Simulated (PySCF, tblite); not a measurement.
# C7H5NSSe: geometry, infrared bands and NMR shifts

What infrared bands and NMR shifts should C7H5NSSe (`c1csc(-c2ncc[se]2)c1`) show?

Computed with tblite 0.8.0 and PySCF 2.14.0, with density-fitted response routines of our own, on a single molecule in the gas phase. Atoms are numbered from 0 throughout.

## 1. Starting geometry

15 atoms, charge 0, multiplicity 1; geometry from: force field or distance geometry start.

Bonds of the start (Å): C0–C1 1.38, C1–S2 1.89, S2–C3 1.64, C3–C4 1.66, C4–N5 1.30, N5–C6 1.31, C6–C7 1.37, C7–Se8 1.89, C3–C9 1.38, C9–C0 1.33, Se8–C4 1.97, C0–H10 1.11, C1–H11 1.07, C6–H12 1.10, C7–H13 1.08, C9–H14 1.10.

## 2. Geometry optimisation with GFN2-xTB

What the job is given:

```
{"job": {"kind": "relax", "xc": "GFN2-xTB", "basis": "xTB"}, "charge": 0, "multiplicity": 1}
C     -2.885700     0.206800     0.442100
C     -3.229400     0.148400    -0.891200
S     -1.582600    -0.101800    -1.776200
C     -0.758700    -0.070000    -0.353500
C      0.857100    -0.225300     0.000200
N      1.715600     0.368800    -0.774100
C      3.005300     0.294700    -0.560500
C      3.431200    -0.440700     0.519200
Se     1.906700    -1.156400     1.387600
C     -1.591500     0.091400     0.733500
H     -3.675700     0.349600     1.214500
H     -4.204900     0.209600    -1.338200
H      3.744200     0.800800    -1.200600
H      4.454300    -0.604400     0.818800
H     -1.190100     0.136700     1.756200
```

Launch:

```console
OMP_NUM_THREADS=1 python probes_run.py task.json out
```

The driver reads the jobs from task.json and runs them one after another.

The log of the run:

```text
step      E/eV     max force
  0    -728.80175    5.662
  1    -729.53528    2.228
  2    -729.76758    1.139
  3    -729.90010    1.005
  4    -730.00557    1.231
  5    -730.17770    1.410
  6    -730.28423    0.881
  7    -730.35698    0.785
  8    -730.41778    0.554
  9    -730.44252    0.394
 10    -730.45270    0.258
 11    -730.45824    0.206
 12    -730.46159    0.181
 13    -730.46432    0.137
 14    -730.46583    0.119
 15    -730.46722    0.128
 16    -730.46867    0.136
 17    -730.47034    0.127
 18    -730.47213    0.123
 19    -730.47401    0.148
 20    -730.47608    0.173
 21    -730.47860    0.172
 22    -730.48206    0.174
 23    -730.48733    0.243
 24    -730.49517    0.308
 25    -730.50394    0.377
 26    -730.51370    0.359
 27    -730.52219    0.267
 28    -730.52776    0.189
 29    -730.53199    0.165
 30    -730.53508    0.141
 31    -730.53642    0.197
 32    -730.53827    0.126
 33    -730.53938    0.075
 34    -730.54079    0.066
 35    -730.54114    0.057
 36    -730.54187    0.058
 37    -730.54250    0.062
 38    -730.54348    0.080
 39    -730.54437    0.086
 40    -730.54517    0.079
 41    -730.54587    0.079
 42    -730.54663    0.066
 43    -730.54745    0.071
 44    -730.54835    0.074
 45    -730.54944    0.106
 46    -730.55083    0.114
 47    -730.55239    0.089
 48    -730.55379    0.110
 49    -730.55470    0.107
 50    -730.55600    0.097
 51    -730.55744    0.084
 52    -730.55896    0.082
 53    -730.55977    0.057
 54    -730.56035    0.056
 55    -730.56076    0.050
 56    -730.56106    0.030
 57    -730.56119    0.024
 58    -730.56125    0.018
 59    -730.56130    0.014
 60    -730.56135    0.016
 61    -730.56139    0.013
 62    -730.56143    0.016
 63    -730.56145    0.016
 64    -730.56148    0.011
 65    -730.56149    0.007
```

Hardware: 1 thread of Arm Neoverse V2, shared host.

Along the way: (not every step is listed)

```tsv
step	energy from step 0 (eV)	largest force (eV/Å)
0	0.0000	5.6622
1	-0.7335	2.2276
2	-0.9658	1.1386
3	-1.0983	1.0049
4	-1.2038	1.2307
5	-1.3759	1.4097
6	-1.4825	0.8807
7	-1.5552	0.7853
8	-1.6160	0.5544
13	-1.6626	0.1372
18	-1.6704	0.1233
23	-1.6856	0.2426
28	-1.7260	0.1887
33	-1.7376	0.0753
38	-1.7417	0.0796
43	-1.7457	0.0712
48	-1.7520	0.1105
53	-1.7580	0.0570
58	-1.7595	0.0177
60	-1.7596	0.0158
61	-1.7596	0.0134
62	-1.7597	0.0156
63	-1.7597	0.0162
64	-1.7597	0.0113
65	-1.7597	0.0075
```

Distances of close pairs at the start and the end, largest changes first:

```tsv
bond	before (Å)	after (Å)	change (Å)
C3–C4	1.661	1.424	-0.238
C1–S2	1.886	1.717	-0.170
S2–C3	1.644	1.737	+0.093
C0–C9	1.332	1.404	+0.073
C4–Se8	1.973	1.930	-0.044
C7–Se8	1.895	1.854	-0.040
C0–H10	1.114	1.075	-0.039
N5–C6	1.309	1.345	+0.036
```

The next job starts from the end point, and lists it.

## 3. Infrared spectrum with GFN2-xTB

What the job is given:

```
{"job": {"kind": "ir", "xc": "GFN2-xTB", "basis": "xTB"}, "charge": 0, "multiplicity": 1}
C     -2.855453     0.019436     0.458544
C     -2.943149     0.312922    -0.868254
S     -1.405534     0.415618    -1.624397
C     -0.614483     0.054644    -0.120593
C      0.805586    -0.020584    -0.052071
N      1.600921     0.161974    -1.045752
C      2.907246     0.040387    -0.747583
C      3.233863    -0.254385     0.539980
Se     1.720765    -0.420838     1.598970
C     -1.526831    -0.128308     0.888465
H     -3.707587    -0.087650     1.105170
H     -3.827855     0.474717    -1.451595
H      3.621738     0.182034    -1.540616
H      4.223540    -0.381455     0.937415
H     -1.237180    -0.360522     1.900404
```

The log of the run:

```text
mode    cm-1     km/mol
  1      43.5      0.06
  2     101.7      0.54
  3     103.3      1.24
  4     220.4      0.66
  5     244.7      0.33
  6     340.0      0.66
  7     401.5      0.78
  8     480.3      1.91
  9     487.7      1.27
 10     541.0      2.01
 11     579.0      8.55
 12     602.5      3.10
 13     647.5     21.24
 14     729.0     14.14
 15     730.3     12.92
 16     742.3     13.42
 17     772.3     60.29
 18     806.8      4.47
 19     832.6      3.99
 20     842.1     66.72
 21     848.2      1.04
 22     858.0      7.34
 23    1043.6      2.85
 24    1068.0     25.10
 25    1079.0      4.53
 26    1117.6     16.88
 27    1178.9      5.60
 28    1213.8     32.03
 29    1288.9     31.50
 30    1350.1     10.42
 31    1430.1     14.76
 32    1435.4     65.11
 33    1510.4     39.03
 34    1565.7     47.53
 35    3097.0     16.11
 36    3110.2     10.36
 37    3129.0     16.97
 38    3134.2     15.45
 39    3163.5      3.61
```

Hardware: 1 thread of Arm Neoverse V2, shared host.

The strongest bands and the atoms that carry them (share of the mass-weighted mode):

```tsv
cm⁻¹	km/mol	atoms
772	60.3	C7 37 %, C4 21 %, C3 10 %
842	66.7	C1 22 %, N5 16 %, C6 13 %, C3 12 %
1068	25.1	H10 37 %, H14 19 %, H11 17 %
1214	32.0	H12 26 %, C3 16 %, C4 13 %, H10 13 %
1289	31.5	C6 34 %, N5 22 %, C7 15 %
1435	65.1	C0 35 %, C1 20 %, C3 18 %, C9 16 %
1510	39.0	C4 20 %, C9 18 %, N5 18 %, C0 14 %
1566	47.5	C4 37 %, C3 26 %, N5 12 %
```

## 4. Shielding tensors: PBE0/pcSseg-1

Same as in step 3 but for these lines:

```diff
@@ -1,2 +1,2 @@
-{"job": {"kind": "ir", "xc": "GFN2-xTB", "basis": "xTB"}, "charge": 0, "multiplicity": 1}
+{"job": {"kind": "nmr", "xc": "PBE0", "basis": "pcSseg-1"}, "charge": 0, "multiplicity": 1}
 C     -2.855453     0.019436     0.458544
```

With the program's defaults for keys left out, this is: GIAO PBE0/pcSseg-1 NMR shielding, non-relativistic, gas phase.

The log of the run:

```text
coarse grid: 67392 points
cycle   1  E = -3123.0571414227  dE =  1.121e+00  |g| = 7.895e-01  |ddm| = 4.583e+00
cycle   2  E = -3122.9826480767  dE =  7.449e-02  |g| = 8.301e-01  |ddm| = 1.289e+00
cycle   3  E = -3123.0890719952  dE = -1.064e-01  |g| = 3.111e-01  |ddm| = 1.089e+00
cycle   4  E = -3123.1118454493  dE = -2.277e-02  |g| = 8.647e-02  |ddm| = 3.803e-01
cycle   5  E = -3123.1133567570  dE = -1.511e-03  |g| = 3.048e-02  |ddm| = 1.318e-01
cycle   6  E = -3123.1136092535  dE = -2.525e-04  |g| = 7.837e-03  |ddm| = 4.575e-02
cycle   7  E = -3123.1136211912  dE = -1.194e-05  |g| = 3.179e-03  |ddm| = 1.194e-02
cycle   8  E = -3123.1136237044  dE = -2.513e-06  |g| = 1.244e-03  |ddm| = 4.725e-03
final grid: 141128 points
cycle   9  E = -3123.1136300479  dE =  1.463e-06  |g| = 2.616e-03  |ddm| = 4.810e-03
cycle  10  E = -3123.1136222611  dE =  7.787e-06  |g| = 5.885e-03  |ddm| = 9.493e-03
cycle  11  E = -3123.1136319425  dE = -9.681e-06  |g| = 3.068e-04  |ddm| = 6.656e-03
cycle  12  E = -3123.1136319647  dE = -2.221e-08  |g| = 4.714e-05  |ddm| = 3.904e-04
cycle  13  E = -3123.1136319653  dE = -5.875e-10  |g| = 9.223e-06  |ddm| = 6.385e-05
converged SCF energy = -3123.1136319653

GIAO shielding tensors (ppm)
atom      isotropic    diamagn.    paramagn.     s11        s22        s33       span
  0 C       55.470     253.007    -197.538    -24.908     40.964    150.353    175.261
  1 C       49.334     263.731    -214.396    -42.596     47.430    143.169    185.765
  2 S      269.077    1055.967    -786.890    132.365    279.980    394.885    262.520
  3 C       36.209     261.525    -225.316    -24.326     21.177    111.776    136.102
  4 C        7.723     251.426    -243.703    -46.377      1.022     68.524    114.901
  5 N      -81.130     327.247    -408.377   -356.899    -79.625    193.136    550.035
  6 C       40.827     249.675    -208.847    -33.097     52.951    102.627    135.724
  7 C       53.126     261.655    -208.529    -35.573     65.545    129.406    164.980
  8 Se    1089.862    2999.221   -1909.359    562.500   1321.656   1385.430    822.930
  9 C       53.904     249.368    -195.464    -22.320     41.207    142.826    165.146
 10 H       24.554      29.450      -4.896     21.319     25.054     27.288      5.969
 11 H       24.434      30.205      -5.771     21.584     24.546     27.170      5.586
 12 H       24.024      28.169      -4.144     20.094     23.403     28.576      8.482
 13 H       24.360      30.400      -6.040     21.432     23.333     28.315      6.884
 14 H       23.979      32.067      -8.088     19.218     24.035     28.683      9.465
```

Wall time 53 s (1 thread of Arm Neoverse V2, shared host); peak memory 1 GiB.

The references, computed at this level on geometries of the same kind, shield at (ppm): ¹H TMS 31.72, ¹³C TMS 186.9, ¹⁵N NH3 267.7, ⁷⁷Se Me2Se 1758, ³³S CS2 504. Their shielding less the atom's gives the shift. The references are single molecules in the gas phase, so shifts against H2O, NH3, PH3, H3PO4 or CFCl3 are not on the usual liquid scales and can be off by tens of ppm.

```tsv
atoms	environment	σ (ppm)	δ (ppm)
C4	substituted aromatic carbon next to a ring nitrogen	7.7	179.2
C3	substituted aromatic carbon next to the ring sulfur	36.2	150.7
C6	aromatic CH next to a ring nitrogen	40.8	146.1
C1	aromatic CH next to the ring sulfur	49.3	137.6
C7	aromatic CH next to the ring selenium	53.1	133.8
C9	aromatic CH	53.9	133.0
C0	aromatic CH	55.5	131.5
H14	hydrogen on an aromatic CH	23.98	7.74
H12	hydrogen on an aromatic CH next to a ring nitrogen	24.02	7.69
H13	hydrogen on an aromatic CH next to the ring selenium	24.36	7.36
H11	hydrogen on an aromatic CH next to the ring sulfur	24.43	7.28
H10	hydrogen on an aromatic CH	24.55	7.16
S2	aromatic ring sulfur	269	235
N5	pyridine-type nitrogen of an azole	-81.1	348.9
Se8	selenium bonded to 2 C, in a 5-membered ring	1090	668
```

Charges from the same density, by scheme (e):

```tsv
atoms	Mulliken	IAO	Hirshfeld	ESP fit
C0	-0.03	-0.18	-0.07	-0.27
C1	-0.26	-0.31	-0.08	-0.15
S2	0.37	0.38	0.13	0.05
C3	-0.37	-0.16	-0.05	-0.10
C4	0.19	0.00	0.02	0.24
N5	-0.43	-0.28	-0.17	-0.32
C6	0.16	-0.06	-0.02	0.00
C7	-0.30	-0.36	-0.10	-0.33
Se8	0.17	0.30	0.13	0.04
C9	-0.03	-0.18	-0.07	-0.10
```

Mayer bond orders: C0–C1 1.55, C1–S2 1.17, S2–C3 1.17, C3–C4 1.02, C4–N5 1.66, N5–C6 1.29, C6–C7 1.55, C7–Se8 1.20, C3–C9 1.51, C9–C0 1.31, Se8–C4 1.08.

Ring of atoms C0, C1, S2, C3, C9: NICS(0) -10.9, NICS(1) -10.1, NICS(1)zz -22.4 ppm (means of both faces).

Ring of atoms C4, N5, C6, C7, Se8: NICS(0) -10.7, NICS(1) -9.5, NICS(1)zz -19.9 ppm (means of both faces).

Orbitals, density, ELF and potential are computed afterwards from the orbital file.

Frontier orbitals at PBE0/pcSseg-1, with the share of their density that lies nearest to each atom:

```tsv
orbital	energy (eV)	lies on
HOMO	-6.26	C1, C3, C7 about 14 % each; Se8 12 %; C4, C6, C9 about 9 % each
LUMO	-1.85	C4 15 %; Se8 12 %; C1, C7, C9 about 11 % each
```

ELF in a plane through or near 15 of the atoms.

Ten even steps from ' ' (0.00) to '@' (1.00):
```
                                                        
                                                        
                ..--====..                              
                --**%%##==    ::##==                    
                ==##%%%%**..  %%@@@@                    
        ....    ++==::--**..::@@@@@@..  ==%%++          
      ::@@@@**--++::++++++..::@@@@%%::::@@@@@@##        
      ##@@@@@@**%%--==::++..  ++::::##++@@@@@@%%        
      ##@@@@@@::****==####----##==--%%--%%@@%%--        
      ::%%%%**--++::::**::##====%%++++--==++::          
            ==%%**==++##==##--==++  ==%%##--            
            ++--**%%==**++==++####==++----##**::        
        ..##@@@@::%%::::++  --##::::%%--##@@@@%%        
        ++@@@@@@++==%%@@##  --==%%++##++@@@@@@@@        
        --@@@@@@..  %%@@++  ++%%======..++@@@@**        
          ==%%**    ++**    ++%%@@%%==    ::--          
                            --##%%##::                  
                              ::==--                    
                                                        
                                                        
```
The map spans 13.7 Å across and 9.1 Å up, centred on the molecule. Atoms in the plane (x, y in Å): C0 (2.9, 0.5), C1 (3.0, -0.9), S2 (1.4, -1.7), C3 (0.6, -0.1), C4 (-0.8, -0.1), N5 (-1.6, -1.1), C6 (-2.9, -0.8), C7 (-3.2, 0.5), Se8 (-1.7, 1.6), C9 (1.5, 0.9), H10 (3.7, 1.2), H11 (3.9, -1.5), H12 (-3.6, -1.6), H13 (-4.2, 0.9), H14 (1.2, 2.0).

log10 of the density (e/Å³) in the same plane.

Ten even steps from ' ' (-4.0) to '@' (3.2):
```
                                                        
                ....::......                            
            ....::------::::..........                  
            ..::----====--::::::--::::......            
        ....::--====++====------==--::::::::....        
      ..::::----==++**++==----==++==--------::..        
    ..::--======++**@@##++====++++++========--::..      
    ..::==++++++++++****++====++****++++++++==--..      
    ..--==++++**++++++++++++++++****++##++++==--..      
    ..::====++**++++++++**++++**++++++##++++--::..      
      ..----++++++++++****++**##++==++**++==--::..      
      ..::--++++##++****++++++++++++++##++++==--..      
      ..::==++++++++##**++====++**++++****++==--..      
      ..--==++++++++++++======++@@##++++++++==--..      
        ::--====----====----==++++++========--::..      
        ..::----::------------==++++==------::..        
          ..::::....::::::::----====--::::....          
                          ..::::----::::..              
                            ..........                  
                                ....                    
```
The map spans 13.7 Å across and 9.1 Å up, centred on the molecule. Atoms in the plane (x, y in Å): C0 (2.9, 0.5), C1 (3.0, -0.9), S2 (1.4, -1.7), C3 (0.6, -0.1), C4 (-0.8, -0.1), N5 (-1.6, -1.1), C6 (-2.9, -0.8), C7 (-3.2, 0.5), Se8 (-1.7, 1.6), C9 (1.5, 0.9), H10 (3.7, 1.2), H11 (3.9, -1.5), H12 (-3.6, -1.6), H13 (-4.2, 0.9), H14 (1.2, 2.0).

On the surface of density 0.002 e/bohr³ the electrostatic potential runs from -1.38 V near N5 to 1.21 V near H13.

## 5. Summary of results

```
                                 quantity                                                value
strongest single infrared mode (GFN2-xTB)                                  842 cm⁻¹, 67 km/mol
             zero-point energy (GFN2-xTB)                                        61.3 kcal/mol
   ¹³C shifts against TMS (PBE0/pcSseg-1)  179.2, 150.7, 146.1, 137.6, 133.8, 133.0, 131.5 ppm
    ¹H shifts against TMS (PBE0/pcSseg-1)                     7.74, 7.69, 7.36, 7.28, 7.16 ppm
   ³³S shifts against CS2 (PBE0/pcSseg-1)                                              235 ppm
   ¹⁵N shifts against NH3 (PBE0/pcSseg-1)                                            348.9 ppm
⁷⁷Se shifts against Me2Se (PBE0/pcSseg-1)                                              668 ppm
    surface potential, least and greatest                                   -1.38 V and 1.21 V
```

**Reading.** Relaxing lowered the energy by 1.760 eV in 65 steps; the close pair that moved most is C3–C4, from 1.661 to 1.424 Å. No mode is imaginary among the 39: a minimum at this level. The strongest single mode, at 842 cm⁻¹, is spread over several atoms, C1, N5, C6, C3 among them. Unscaled tight-binding wavenumbers are off by several per cent, some by more. Its intensities can rank the bands wrongly. At PBE0/pcSseg-1: Shielding is most anisotropic at Se8 (span 823 ppm, paramagnetic term -1909 ppm). NICS(1)zz of -22 ppm above the planar ring from C0 marks a diatropic (aromatic) ring current. NICS(1)zz of -20 ppm above the planar ring from C4 marks a diatropic (aromatic) ring current. By nearest atom (PBE0/pcSseg-1), the HOMO sits on C1, C3, C7 about 14 % each; Se8 12 % and the LUMO on C4 15 %; Se8 12 %. Spin-orbit coupling is left out, which matters for shieldings and couplings at and beside the heavy atoms.
